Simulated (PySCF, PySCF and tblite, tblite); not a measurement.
# C₆H₇BrO: telling isomers apart by computed NMR, part 3 of 4

PySCF and tblite. Atoms count from 0.

## Step 15: The ensemble, isomer C: properties at KT3/pcSseg-1 in dichloromethane

What the job is given:

```
{"job": {"study": "conf", "smiles": "O=C1C=CC[C@H](Br)C1", "search": {"seed": 8502, "n_embed": 60, "ff_keep": 14, "window": 2.5, "nmax": 3, "temps": [250, 298.15, 350], "t_ref": 298.15, "order": 0.002}, "level": {"nmr": {"xc": "KT3", "basis": "pcSseg-1", "solvent": "dichloromethane"}, "sp": {"xc": "B3LYP", "basis": "def2-SVP", "solvent": "dichloromethane"}}, "kind": "conf"}, "charge": 0, "multiplicity": 1}
O      2.526601    -1.232477    -0.003002
C      1.471986    -0.653104     0.101146
C      1.358756     0.717039     0.619646
C      0.202829     1.376821     0.674797
C     -1.088780     0.810078     0.184722
C     -0.821921    -0.297716    -0.820866
Br    -2.525792    -1.173839    -1.307959
C      0.148356    -1.314682    -0.258180
H      2.279324     1.161433     0.968384
H      0.158641     2.372293     1.094668
H     -1.704191     1.596447    -0.258771
H     -1.646027     0.409384     1.040211
H     -0.442250     0.116856    -1.758122
H      0.335357    -2.130009    -0.959873
H     -0.257302    -1.750535     0.661286
```

The program printed:

```text
conformer  sym    E(xTB)   E(DFT)   G(298.15 K)  weight  dipole/D
    1     C1      0.000    0.000    0.000   0.5967    3.977
    2     C1      0.837    0.052    0.232   0.4033    5.424

mean shielding (ppm) by class
class atoms           250 K   298.15 K      350 K
  0 O  0           -241.447   -241.399   -241.356
  1 C  1             -0.418     -0.431     -0.443
  2 C  2             59.335     59.337     59.339
  3 C  3             36.012     35.994     35.978
  4 C  4            142.177    142.158    142.141
  5 C  5            121.148    121.205    121.256
  6 Br 6           2070.375   2069.386   2068.498
  7 C  7            132.027    131.999    131.973
  8 H  8             25.692     25.693     25.695
  9 H  9              24.36     24.359     24.358
 10 H  10            28.563     28.565     28.567
 11 H  11            28.701     28.701     28.702
 12 H  12            26.815     26.822     26.829
 13 H  13            28.746     28.749     28.751
 14 H  14            28.818     28.816     28.815
```

Run time: 86 s. Hardware: 1 thread of Intel Xeon at 2.80GHz, shared host. This counts the runs that the step sums up.

The search (ETKDG and KDG, MMFF94s, GFN2-xTB) embedded 60 structures, kept 2 distinct ones after the force field and 2 after xTB; 2 were carried on (window 2.5 kcal/mol at the search's own energies). Energies: B3LYP/def2-SVP in dichloromethane with D3(BJ).

Conformer by conformer (298 K):

```csv
no.,group,mirror pair,ΔE xTB,ΔE DFT,ΔG,weight (%),μ (D),"A, B, C (GHz)"
1,C1,no,0.00,0.00,0.00,59.7,3.98,"3.17, 0.74, 0.62"
2,C1,no,0.84,0.05,0.23,40.3,5.42,"2.19, 1.09, 0.92"
```

Energies in kcal/mol. ΔG holds xTB vibrations and rotation, symmetry numbers and mirror pairs.

Weights (%) by temperature:

```csv
no.,250 K,298 K,350 K
1,58.6,59.7,60.6
2,41.4,40.3,39.4
```

Other ways of weighting, at the same temperature:

```csv
scheme,1,2,mean μ (D)
DFT free energy,60,40,4.56
"DFT energy, symmetry counted",52,48,4.67
DFT energy alone,52,48,4.67
"xTB energy, symmetry counted",80,20,4.26
xTB free energy,85,15,4.20
lowest conformer only,100,0,3.98
equal weights,50,50,4.70
```

Shifts against references run at the same level (1H TMS 31.74, 13C TMS 185.4 ppm of shielding), by class of atoms, at 298 K:

```csv
atoms,environment,no. 1,no. 2,average
C1,ketone carbonyl carbon,186.3,185.1,185.9
C3,β carbon of a C=C–C=O unit,150.1,148.4,149.4
C2,α carbon of a C=C–C=O unit,126.0,126.2,126.1
C5,sp3 CH bonded to Br,62.1,67.4,64.2
C7,sp3 CH2 α to a carbonyl,54.5,51.8,53.4
C4,allylic sp3 CH2,44.0,42.2,43.3
H9,hydrogen on a β carbon of a C=C–C=O unit,7.42,7.32,7.38
H8,hydrogen on an α carbon of a C=C–C=O unit,6.00,6.12,6.05
H12,hydrogen on an sp3 CH bonded to Br,4.64,5.33,4.92
H10,hydrogen on an allylic sp3 CH2,3.08,3.32,3.18
H11,hydrogen on an allylic sp3 CH2,3.02,3.07,3.04
H13,hydrogen on an sp3 CH2 α to a carbonyl,2.91,3.12,2.99
H14,hydrogen on an sp3 CH2 α to a carbonyl,2.99,2.82,2.93
O0,ketone oxygen,-239.6 (σ),-244.1 (σ),-241.4 (σ)
Br6,bromine bonded to C,2032 (σ),2124 (σ),2069 (σ)
```

Effective distances for nuclear Overhauser effects, ⟨r⁻⁶⟩^(−1/6) over all pairs of two classes (Å): H10···H11 1.76; H13···H14 1.77; H8···H9 2.44; H10···H12 2.46; H12···H13 2.50; H9···H10 2.51; H9···H11 2.55; H12···H14 2.75.

## Step 16: GFN2-xTB relaxation, isomer D, conformer 1

What the job is given:

```
{"job": {"xc": "GFN2-xTB", "basis": "xTB", "kind": "relax"}, "charge": 0, "multiplicity": 1}
O     -2.655400    -0.866300    -0.121000
C     -1.520600    -0.423600    -0.113300
C     -1.282300     1.016300     0.132600
C     -0.048500     1.521100     0.193200
C      1.191200     0.676500     0.143200
Br     1.994600     0.978000    -1.619000
C      0.927900    -0.806800     0.347100
C     -0.309000    -1.300400    -0.380000
H     -2.170500     1.639100     0.205500
H      0.079700     2.583100     0.347500
H      1.926400     1.031800     0.861300
H      1.790700    -1.418900     0.064000
H      0.770400    -0.976600     1.436200
H     -0.150900    -1.330500    -1.469900
H     -0.548200    -2.314700    -0.049300
```

The program printed:

```text
step      E/eV     max force
  0    -667.76566    0.797
  1    -667.78777    0.795
  2    -667.80092    0.361
  3    -667.81056    0.273
  4    -667.81623    0.175
  5    -667.81833    0.147
  6    -667.82111    0.156
  7    -667.82352    0.117
  8    -667.82455    0.081
  9    -667.82576    0.092
 10    -667.82687    0.101
 11    -667.82818    0.134
 12    -667.82972    0.136
 13    -667.83157    0.144
 14    -667.83321    0.114
 15    -667.83426    0.065
 16    -667.83493    0.054
 17    -667.83562    0.097
 18    -667.83656    0.121
 19    -667.83767    0.096
 20    -667.83860    0.079
 21    -667.83921    0.069
 22    -667.83967    0.078
 23    -667.84009    0.073
 24    -667.84043    0.045
 25    -667.84066    0.047
 26    -667.84083    0.046
 27    -667.84100    0.036
 28    -667.84100    0.036
 29    -667.84108    0.032
 30    -667.84118    0.030
 31    -667.84124    0.033
 32    -667.84133    0.032
 33    -667.84142    0.035
 34    -667.84148    0.026
 35    -667.84154    0.026
 36    -667.84158    0.022
 37    -667.84161    0.015
 38    -667.84164    0.011
 39    -667.84166    0.009
 40    -667.84167    0.009
 41    -667.84168    0.008
 42    -667.84170    0.011
 43    -667.84171    0.011
 44    -667.84173    0.008
 45    -667.84173    0.007
 46    -667.84174    0.008
 47    -667.84175    0.010
 48    -667.84175    0.007
 49    -667.84176    0.007
 50    -667.84176    0.006
 51    -667.84177    0.006
 52    -667.84177    0.006
 53    -667.84177    0.005
 54    -667.84177    0.005
 55    -667.84178    0.006
 56    -667.84178    0.006
 57    -667.84178    0.004
```

The energy fell by 0.076 eV, and the atoms moved 0.09 Å (root mean square).

**GFN2-xTB relaxation, isomer D, conformer 2**

What the job is given:

```
{"job": {"xc": "GFN2-xTB", "basis": "xTB", "kind": "relax"}, "charge": 0, "multiplicity": 1}
O      2.383600    -1.526700     0.085900
C      1.368900    -0.815300    -0.020900
C      1.518900     0.652800     0.077000
C      0.429900     1.453200    -0.037400
C     -0.967200     0.918600    -0.161100
Br    -2.153000     2.035000     0.913300
C     -1.095600    -0.525900     0.290000
C      0.011000    -1.392300    -0.297900
H      2.519600     1.043500     0.185700
H      0.571000     2.523000    -0.012900
H     -1.311500     1.039400    -1.203000
H     -1.039100    -0.593200     1.391000
H     -2.083200    -0.928900     0.025000
H     -0.046300    -2.401700     0.129800
H     -0.111500    -1.473600    -1.386400
```

The program printed:

```text
step      E/eV     max force
  0    -667.68369    2.708
  1    -667.71988    2.601
  2    -667.77223    0.408
  3    -667.77822    0.333
  4    -667.78607    0.223
  5    -667.78979    0.218
  6    -667.79253    0.174
  7    -667.79435    0.083
  8    -667.79514    0.058
  9    -667.79562    0.072
 10    -667.79615    0.076
 11    -667.79681    0.091
 12    -667.79752    0.098
 13    -667.79818    0.072
 14    -667.79877    0.075
 15    -667.79935    0.076
 16    -667.79998    0.073
 17    -667.80064    0.071
 18    -667.80136    0.076
 19    -667.80222    0.098
 20    -667.80318    0.086
 21    -667.80398    0.062
 22    -667.80448    0.054
 23    -667.80482    0.050
 24    -667.80516    0.050
 25    -667.80549    0.047
 26    -667.80566    0.022
 27    -667.80566    0.022
 28    -667.80569    0.014
 29    -667.80572    0.020
 30    -667.80573    0.015
 31    -667.80574    0.020
 32    -667.80578    0.017
 33    -667.80579    0.009
 34    -667.80580    0.011
 35    -667.80581    0.011
 36    -667.80582    0.007
 37    -667.80582    0.007
 38    -667.80583    0.010
 39    -667.80584    0.009
 40    -667.80584    0.006
 41    -667.80585    0.004
 42    -667.80585    0.005
 43    -667.80585    0.004
```

Gain 0.122 eV; displacement 0.07 Å root mean square.

## Step 17: Shieldings, isomer D, conformer 1: KT3/pcSseg-1 in dichloromethane

What the job is given:

```
{"job": {"xc": "KT3", "basis": "pcSseg-1", "solvent": "dichloromethane", "kind": "nmr", "pop": false}, "charge": 0, "multiplicity": 1}
O     -2.652310    -0.902571    -0.093687
C     -1.533876    -0.444216    -0.100548
C     -1.270109     0.988456     0.129254
C     -0.042674     1.497470     0.230285
C      1.181057     0.662057     0.148460
Br     1.923789     0.895915    -1.697374
C      0.901479    -0.805324     0.411179
C     -0.305199    -1.277902    -0.391144
H     -2.144162     1.618205     0.210173
H      0.107944     2.562331     0.348751
H      1.975418     1.046346     0.790871
H      1.777384    -1.410268     0.168358
H      0.698481    -0.918947     1.480449
H     -0.096183    -1.175658    -1.461702
H     -0.525452    -2.327904    -0.195238
```

The program printed:

```text
coarse grid: 60896 points
cycle   1  E = -2895.7341202485  dE = -1.417e-01  |g| = 1.005e+00  |ddm| = 3.724e+00
cycle   2  E = -2893.4485217099  dE =  2.286e+00  |g| = 2.579e+00  |ddm| = 4.557e+00
cycle   3  E = -2895.7142014240  dE = -2.266e+00  |g| = 8.241e-01  |ddm| = 4.535e+00
cycle   4  E = -2895.8791811791  dE = -1.650e-01  |g| = 3.015e-01  |ddm| = 8.585e-01
cycle   5  E = -2895.8848892310  dE = -5.708e-03  |g| = 2.369e-01  |ddm| = 4.075e-01
cycle   6  E = -2895.8988419773  dE = -1.395e-02  |g| = 9.084e-02  |ddm| = 2.655e-01
cycle   7  E = -2895.9007033912  dE = -1.861e-03  |g| = 2.785e-02  |ddm| = 1.057e-01
cycle   8  E = -2895.9008674922  dE = -1.641e-04  |g| = 6.577e-03  |ddm| = 3.841e-02
cycle   9  E = -2895.9008727436  dE = -5.251e-06  |g| = 2.602e-03  |ddm| = 6.691e-03
final grid: 129136 points
cycle  10  E = -2895.9008558316  dE =  3.797e-06  |g| = 4.761e-03  |ddm| = 8.648e-03
cycle  11  E = -2895.9008396898  dE =  1.614e-05  |g| = 9.497e-03  |ddm| = 1.496e-02
cycle  12  E = -2895.9008610352  dE = -2.135e-05  |g| = 1.504e-03  |ddm| = 1.024e-02
cycle  13  E = -2895.9008615239  dE = -4.887e-07  |g| = 2.388e-04  |ddm| = 1.325e-03
cycle  14  E = -2895.9008615357  dE = -1.179e-08  |g| = 2.426e-05  |ddm| = 2.665e-04
cycle  15  E = -2895.9008615358  dE = -1.214e-10  |g| = 8.914e-06  |ddm| = 2.873e-05
converged SCF energy = -2895.9008615358

GIAO shielding tensors (ppm)
atom      isotropic    diamagn.    paramagn.     s11        s22        s33       span
  0 O     -259.482     399.355    -658.837   -792.411   -304.078    318.042   1110.454
  1 C       -4.207     248.284    -252.490    -77.854    -40.300    105.535    183.389
  2 C       59.683     252.700    -193.017    -25.900     67.573    137.375    163.275
  3 C       38.905     253.689    -214.784    -75.214     41.515    150.415    225.629
  4 C      122.595     248.000    -125.405     78.179    123.061    166.547     88.368
  5 Br    2076.957    3127.652   -1050.696   1392.162   1814.595   3024.113   1631.951
  6 C      146.094     247.041    -100.947    133.581    143.310    161.391     27.810
  7 C      146.024     251.326    -105.302    131.237    136.720    170.114     38.877
  8 H       25.868      30.323      -4.456     23.871     25.035     28.696      4.825
  9 H       24.430      30.040      -5.610     21.838     22.853     28.598      6.760
 10 H       26.467      29.652      -3.185     20.987     25.042     33.373     12.386
 11 H       29.191      29.234      -0.043     24.512     28.214     34.847     10.335
 12 H       28.971      29.977      -1.005     24.719     27.113     35.082     10.363
 13 H       28.296      29.436      -1.139     23.730     29.991     31.168      7.437
 14 H       29.399      29.460      -0.060     25.458     28.105     34.635      9.178
```

Run time: 28 s. Hardware: 1 thread of Intel Xeon at 2.80GHz, shared host; peak memory 0.93 GiB.

Key values: HOMO -5.97 eV, LUMO -2.89 eV; dipole 3.72 D.

## Step 18: Single-point energy, isomer D, conformer 1: B3LYP/def2-SVP in dichloromethane

The job, as its differences from that of step 17:

```diff
@@ -1,2 +1,2 @@
-{"job": {"xc": "KT3", "basis": "pcSseg-1", "solvent": "dichloromethane", "kind": "nmr", "pop": false}, "charge": 0, "multiplicity": 1}
+{"job": {"xc": "B3LYP", "basis": "def2-SVP", "solvent": "dichloromethane", "kind": "sp"}, "charge": 0, "multiplicity": 1}
 O     -2.652310    -0.902571    -0.093687
```

The program printed:

```text
coarse grid: 60896 points
cycle   1  E = -2881.5814574534  dE =  6.664e-02  |g| = 8.155e-01  |ddm| = 4.398e+00
cycle   2  E = -2881.1885961269  dE =  3.929e-01  |g| = 1.604e+00  |ddm| = 3.707e+00
cycle   3  E = -2881.7097996712  dE = -5.212e-01  |g| = 1.768e-01  |ddm| = 2.915e+00
cycle   4  E = -2881.7168249505  dE = -7.025e-03  |g| = 6.284e-02  |ddm| = 2.525e-01
cycle   5  E = -2881.7177904252  dE = -9.655e-04  |g| = 1.084e-02  |ddm| = 7.949e-02
cycle   6  E = -2881.7178177658  dE = -2.734e-05  |g| = 4.378e-03  |ddm| = 1.846e-02
cycle   7  E = -2881.7178213521  dE = -3.586e-06  |g| = 1.106e-03  |ddm| = 5.479e-03
final grid: 129136 points
cycle   8  E = -2881.7177969080  dE =  5.227e-07  |g| = 1.995e-03  |ddm| = 4.556e-03
cycle   9  E = -2881.7177946907  dE =  2.217e-06  |g| = 3.872e-03  |ddm| = 5.859e-03
cycle  10  E = -2881.7177977287  dE = -3.038e-06  |g| = 2.901e-04  |ddm| = 3.966e-03
cycle  11  E = -2881.7177977487  dE = -1.998e-08  |g| = 3.266e-05  |ddm| = 3.249e-04
cycle  12  E = -2881.7177977489  dE = -2.451e-10  |g| = 8.007e-06  |ddm| = 4.736e-05
converged SCF energy = -2881.7177977489
```

Run time: 13 s. Hardware: 1 thread of Intel Xeon at 2.80GHz, shared host; peak memory 0.76 GiB.

Key values: HOMO -6.96 eV, LUMO -2.02 eV; dipole 3.73 D.

## Step 19: Shieldings, isomer D, conformer 2: KT3/pcSseg-1 in dichloromethane

What the job is given:

```
{"job": {"xc": "KT3", "basis": "pcSseg-1", "solvent": "dichloromethane", "kind": "nmr", "pop": false}, "charge": 0, "multiplicity": 1}
O      2.356568    -1.559840     0.123385
C      1.394142    -0.841460    -0.010633
C      1.486479     0.626752     0.069322
C      0.427124     1.428750    -0.021639
C     -0.958115     0.904663    -0.165274
Br    -2.217096     2.069590     0.826246
C     -1.073750    -0.523938     0.338550
C      0.009017    -1.376172    -0.316970
H      2.481868     1.029060     0.189003
H      0.541228     2.504076     0.005049
H     -1.284389     0.987080    -1.208075
H     -0.936772    -0.535794     1.423049
H     -2.063784    -0.928075     0.117783
H     -0.055424    -2.413634     0.013353
H     -0.111510    -1.363070    -1.405061
```

The program printed:

```text
coarse grid: 60896 points
cycle   1  E = -2895.7328140419  dE = -1.371e-01  |g| = 1.004e+00  |ddm| = 3.779e+00
cycle   2  E = -2893.4011076014  dE =  2.332e+00  |g| = 2.611e+00  |ddm| = 5.264e+00
cycle   3  E = -2895.7242228237  dE = -2.323e+00  |g| = 7.926e-01  |ddm| = 5.238e+00
cycle   4  E = -2895.8771991750  dE = -1.530e-01  |g| = 2.968e-01  |ddm| = 8.802e-01
cycle   5  E = -2895.8840326091  dE = -6.833e-03  |g| = 2.327e-01  |ddm| = 4.451e-01
cycle   6  E = -2895.8974693552  dE = -1.344e-02  |g| = 8.224e-02  |ddm| = 2.528e-01
cycle   7  E = -2895.8989093576  dE = -1.440e-03  |g| = 2.874e-02  |ddm| = 9.699e-02
cycle   8  E = -2895.8990741168  dE = -1.648e-04  |g| = 5.321e-03  |ddm| = 3.502e-02
cycle   9  E = -2895.8990775165  dE = -3.400e-06  |g| = 2.481e-03  |ddm| = 5.635e-03
final grid: 129136 points
cycle  10  E = -2895.8990570590  dE =  3.132e-06  |g| = 4.372e-03  |ddm| = 8.023e-03
cycle  11  E = -2895.8990448651  dE =  1.219e-05  |g| = 8.278e-03  |ddm| = 1.361e-02
cycle  12  E = -2895.8990615411  dE = -1.668e-05  |g| = 1.371e-03  |ddm| = 9.139e-03
cycle  13  E = -2895.8990619534  dE = -4.123e-07  |g| = 2.312e-04  |ddm| = 1.214e-03
cycle  14  E = -2895.8990619643  dE = -1.082e-08  |g| = 2.271e-05  |ddm| = 2.427e-04
cycle  15  E = -2895.8990619644  dE = -1.082e-10  |g| = 8.852e-06  |ddm| = 2.660e-05
converged SCF energy = -2895.8990619644

GIAO shielding tensors (ppm)
atom      isotropic    diamagn.    paramagn.     s11        s22        s33       span
  0 O     -250.851     399.494    -650.345   -774.880   -304.486    326.812   1101.692
  1 C       -2.891     248.672    -251.562    -76.794    -38.185    106.307    183.100
  2 C       60.168     252.514    -192.346    -20.583     66.421    134.665    155.248
  3 C       33.928     254.289    -220.361    -72.424     42.671    131.537    203.962
  4 C      121.185     246.101    -124.916     82.590    125.872    155.093     72.503
  5 Br    2002.705    3127.054   -1124.349   1315.595   1693.216   2999.305   1683.709
  6 C      142.596     247.956    -105.360    117.618    141.362    168.808     51.190
  7 C      141.540     251.632    -110.093    126.398    136.258    161.963     35.566
  8 H       25.857      30.464      -4.607     24.199     24.854     28.519      4.321
  9 H       24.449      30.155      -5.706     20.559     22.483     30.305      9.747
 10 H       26.198      28.873      -2.676     20.899     25.792     31.902     11.004
 11 H       29.180      30.368      -1.187     24.745     30.887     31.909      7.164
 12 H       29.029      29.180      -0.151     23.533     29.690     33.865     10.332
 13 H       29.311      29.562      -0.251     25.327     28.193     34.412      9.085
 14 H       28.989      30.003      -1.014     25.983     27.821     33.163      7.180
```

Run time: 27 s. Hardware: 1 thread of Intel Xeon at 2.80GHz, shared host; peak memory 0.93 GiB.

In short: HOMO -5.99 eV, LUMO -2.72 eV; dipole 2.61 D.

## Step 20: Single-point energy, isomer D, conformer 2: B3LYP/def2-SVP in dichloromethane

The job, as its differences from that of step 19:

```diff
@@ -1,2 +1,2 @@
-{"job": {"xc": "KT3", "basis": "pcSseg-1", "solvent": "dichloromethane", "kind": "nmr", "pop": false}, "charge": 0, "multiplicity": 1}
+{"job": {"xc": "B3LYP", "basis": "def2-SVP", "solvent": "dichloromethane", "kind": "sp"}, "charge": 0, "multiplicity": 1}
 O      2.356568    -1.559840     0.123385
```

The program printed:

```text
coarse grid: 60896 points
cycle   1  E = -2881.5800140225  dE =  7.155e-02  |g| = 8.156e-01  |ddm| = 4.439e+00
cycle   2  E = -2881.1870489388  dE =  3.930e-01  |g| = 1.605e+00  |ddm| = 3.683e+00
cycle   3  E = -2881.7086825740  dE = -5.216e-01  |g| = 1.749e-01  |ddm| = 2.885e+00
cycle   4  E = -2881.7155581183  dE = -6.876e-03  |g| = 6.272e-02  |ddm| = 2.480e-01
cycle   5  E = -2881.7165215422  dE = -9.634e-04  |g| = 1.098e-02  |ddm| = 7.563e-02
cycle   6  E = -2881.7165497243  dE = -2.818e-05  |g| = 4.258e-03  |ddm| = 1.783e-02
cycle   7  E = -2881.7165530154  dE = -3.291e-06  |g| = 1.172e-03  |ddm| = 5.489e-03
final grid: 129136 points
cycle   8  E = -2881.7165156167  dE =  6.403e-07  |g| = 2.138e-03  |ddm| = 4.368e-03
cycle   9  E = -2881.7165129712  dE =  2.646e-06  |g| = 4.140e-03  |ddm| = 6.182e-03
cycle  10  E = -2881.7165166017  dE = -3.630e-06  |g| = 2.619e-04  |ddm| = 4.121e-03
cycle  11  E = -2881.7165166176  dE = -1.591e-08  |g| = 3.976e-05  |ddm| = 3.067e-04
cycle  12  E = -2881.7165166180  dE = -3.542e-10  |g| = 6.731e-06  |ddm| = 5.326e-05
converged SCF energy = -2881.7165166180
```

It took 13 s on 1 thread of Intel Xeon at 2.80GHz, shared host; peak memory 0.76 GiB.

This run: HOMO -6.97 eV, LUMO -1.83 eV; dipole 2.63 D.

(Continued in part 4 of 4.)
